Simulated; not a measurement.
This script drives the Python package of the program (0.2.0).

`run_bde.py`:
```python
"""Cost of removing each kind of hydrogen from CH5BFNSi, fragments frozen."""

import dft as az


def energy(molecule, charge=0, unpaired=0):
    calc = (
        molecule.calculation()
        .basis(gaussian="def2-SVP")
        .functional("r2scan0")
        .scf(lower_state_search="off")
    )
    if charge:
        calc = calc.charge(charge)
    if unpaired:
        calc = calc.spin("collinear", total=unpaired)
    return calc.run(threads=1).report["free_energy_ev"]

def without(molecule, index):
    rest = az.Crystal.molecule()
    for i, site in enumerate(molecule.cartesian_sites):
        if i != index:
            rest = rest.atom(site.symbol, site.position_ang)
    return rest


def main() -> None:
    geometry_ang = [
        ("C", (-0.5754, -1.2883, -0.5768)),
        ("Si", (0.5116, -0.2564, 0.5122)),
        ("F", (1.9281, -0.9632, 0.9967)),
        ("B", (0.1394, 1.6368, 1.0282)),
        ("N", (0.8745, 1.2707, -0.2425)),
        ("H", (-0.8082, -2.2209, -0.1321)),
        ("H", (-0.1252, -1.3744, -1.5798)),
        ("H", (-1.5487, -0.6886, -0.7113)),
        ("H", (-0.5402, 2.4227, 1.7184)),
        ("H", (0.2272, 1.4104, -1.0102)),
    ]
    system = az.Crystal.molecule()
    for symbol, xyz in geometry_ang:
        system = system.atom(symbol, xyz)

    whole = energy(system, 0)
    hydrogen = energy(az.Crystal.molecule().atom("H", (0, 0, 0)), 0, 1)
    print(f"E(molecule) = {whole:.5f} eV, E(H) = {hydrogen:.5f} eV")
    for index in [7, 8, 9]:
        radical = energy(without(system, index), 0, 1)
        print(f"H{index}: homolysis {96.485332 * (radical + hydrogen - whole):.1f} kJ/mol")


if __name__ == "__main__":
    main()
```

It is started by `python run_bde.py`. Estimate its wall time and peak memory on 1 thread of Intel(R) Xeon(R) Platinum 8488C (Sapphire Rapids) (shared host).

It took about 19 s, with a peak of 0.25 GiB, for 5 runs of the engine.

```console
$ python run_bde.py
E(molecule) = -13868.02916 eV, E(H) = -13.58464 eV
H7: homolysis 460.2 kJ/mol
H8: homolysis 400.4 kJ/mol
H9: homolysis 325.7 kJ/mol
```

These settings explore the input space; basis and method may be short of convergence. The geometry is a force-field or estimated start, not a minimum of this method, and the basis set is short of its limit. All parts are taken at fixed geometry, without zero-point energy.
